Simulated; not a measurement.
# C3H4Se: energies of removing a hydrogen from a Python script

The task is energies of removing a hydrogen, for C3H4Se. SMILES: C#CC[SeH].

Computed with an electronic-structure code through its Python package. Level of theory: PBE0+D4/6-31G*.

## (1) The system

Bond lengths: C1–C2 1.148 Å, C2–C3 1.441 Å, C3–Se4 1.898 Å, C1–H5 1.121 Å, C3–H6 1.117 Å, C3–H7 1.167 Å, Se4–H8 1.513 Å. Angles: C1–C2–C3 178.7°, C2–C1–H5 177.0°, C2–C3–Se4 112.1°, C2–C3–H6 109.9°, C2–C3–H7 109.3°, Se4–C3–H6 111.8°, Se4–C3–H7 107.0°, H6–C3–H7 106.5°, C3–Se4–H8 92.9°.

The script holds or builds the structure itself.

## (2) The script

Input file c3h4se_bde.py:

```python
"""X-H bond energies and deprotonation of C3H4Se without relaxation."""

import dft as az


def single_point(molecule, charge=0, unpaired=0):
    calc = (
        molecule.calculation()
        .basis(gaussian="6-31G*")
        .functional("pbe0", dispersion="d4")
    )
    if charge:
        calc = calc.charge(charge)
    if unpaired:
        calc = calc.spin("collinear", total=unpaired)
    report = calc.run().report
    if report["published_state_doubts"]:
        print("  doubts:", report["published_state_doubts"])
    return report["free_energy_ev"]

def without(molecule, index):
    rest = az.Crystal.molecule()
    for i, site in enumerate(molecule.cartesian_sites):
        if i != index:
            rest = rest.atom(site.symbol, site.position_ang)
    return rest

geometry_ang = [
    ("C", (-0.6568, 1.6479, -1.0897)),
    ("C", (-0.2357, 0.8292, -0.4033)),
    ("C", (0.3105, -0.21, 0.433)),
    ("Se", (-0.2699, -1.9354, -0.103)),
    ("H", (-1.1187, 2.4411, -1.7328)),
    ("H", (0.0674, -0.0047, 1.5032)),
    ("H", (1.4749, -0.2004, 0.3497)),
    ("H", (0.5204, -2.6247, 0.9871)),
]
geometry = az.Crystal.molecule()
for symbol, xyz in geometry_ang:
    geometry = geometry.atom(symbol, xyz)

whole = single_point(geometry, 0)
hydrogen = single_point(az.Crystal.molecule().atom("H", (0, 0, 0)), 0, 1)
print(f"E(molecule) = {whole:.5f} eV, E(H) = {hydrogen:.5f} eV")
for index in [4, 6, 7]:
    radical = single_point(without(geometry, index), 0, 1)
    print(f"H{index}: homolysis {(radical + hydrogen - whole):.3f} eV")
    anion = single_point(without(geometry, index), -1)
    print(f"H{index}: loss of a proton {(anion - whole):.3f} eV")
```

## (3) What the engine is handed

The package turns the script's settings into the engine's input (first run):

```yaml
crystal:
  periodic: [false, false, false]
  atoms:
    - { symbol: C, position_ang: [-0.6568, 1.6479, -1.0897] }
    - { symbol: C, position_ang: [-0.2357, 0.8292, -0.4033] }
    - { symbol: C, position_ang: [0.3105, -0.21, 0.433] }
    - { symbol: Se, position_ang: [-0.2699, -1.9354, -0.103] }
    - { symbol: H, position_ang: [-1.1187, 2.4411, -1.7328] }
    - { symbol: H, position_ang: [0.0674, -0.0047, 1.5032] }
    - { symbol: H, position_ang: [1.4749, -0.2004, 0.3497] }
    - { symbol: H, position_ang: [0.5204, -2.6247, 0.9871] }
basis:
  gaussian:
    orbitals: "6-31G*"
hamiltonian:
  xc: pbe0
  dispersion: d4
```

## (4) The run

The run is started by

```
python c3h4se_bde.py
```

Standard output:

```text
E(molecule) = -68503.50584 eV, E(H) = -13.58146 eV
H4: homolysis 5.897 eV
H4: loss of a proton 17.320 eV
H6: homolysis 4.098 eV
H6: loss of a proton 17.210 eV
H7: homolysis 3.405 eV
H7: loss of a proton 15.195 eV
```

Wall time 29 s (1 thread of Intel Xeon Platinum 8488C (Sapphire Rapids), shared host); peak memory 0.32 GiB.

## (5) Inputs of later runs

The engine's inputs for some of the other runs:

Run 3, against run 1:

```diff
@@ -8 +7,0 @@
-    - { symbol: H, position_ang: [-1.1187, 2.4411, -1.7328] }
@@ -17,0 +17,3 @@
+magnetization:
+  spin_polarized: true
+  initial_magnetization: 1.0
```

Run 4, against run 1:

```diff
@@ -8 +7,0 @@
-    - { symbol: H, position_ang: [-1.1187, 2.4411, -1.7328] }
@@ -17,0 +17 @@
+total_charge: -1.0
```

Run 8, against run 1:

```diff
@@ -11 +10,0 @@
-    - { symbol: H, position_ang: [0.5204, -2.6247, 0.9871] }
@@ -17,0 +17 @@
+total_charge: -1.0
```

## (6) What the script built

Run 8 starts from these 7 atoms:

```xyz
7

C    -0.657    1.648   -1.090
C    -0.236    0.829   -0.403
C     0.310   -0.210    0.433
Se   -0.270   -1.935   -0.103
H    -1.119    2.441   -1.733
H     0.067   -0.005    1.503
H     1.475   -0.200    0.350
```

## (7) The engine's runs

From the records of these 8 runs:

```csv
run,system,unpaired or total moment,energy (eV),<S²>,SCF cycles,CPU time (s)
1,C3H4Se,not set,-68503.5058,0.00,17,2.1
2,H,1,-13.5815,0.75,6,0.03
3,C3H3Se,1,-68484.0272,0.78,49,6.5
4,"C3H3Se, charge -1",not set,-68486.1857,0.00,18,1.9
5,C3H3Se,1,-68485.8260,0.76,25,3.8
6,"C3H3Se, charge -1",not set,-68486.2960,0.00,19,2.4
7,C3H3Se,1,-68486.5196,0.75,45,9.5
8,"C3H3Se, charge -1",not set,-68488.3105,0.00,17,1.9
```

Totals carry meaning only in balanced differences at one level of theory.

## (8) Outcome

```
                                              quantity                          value
weakest bond to hydrogen among those tried (homolysis)  H7 (counted from 0), 3.405 eV
            easiest loss of a proton among those tried                  H7, 15.195 eV
                                         runs compared                              8
```

In words: Atoms are numbered as in the script, from 0. The fragments aren't relaxed and zero-point energy is left out, so these aren't bond dissociation enthalpies. Losing a bare proton in the gas phase costs far more than homolysis, as charges must be parted. All 8 runs converged (6 to 49 cycles). Total energies depend on the basis set; only differences at equal settings carry meaning. The geometry is a force-field or estimated start, not a minimum of this method, and the basis set is short of its limit. All parts are taken at fixed geometry, without zero-point energy. The spin-orbit lowering of heavy atoms is left out. Anions want diffuse functions, which this basis lacks.
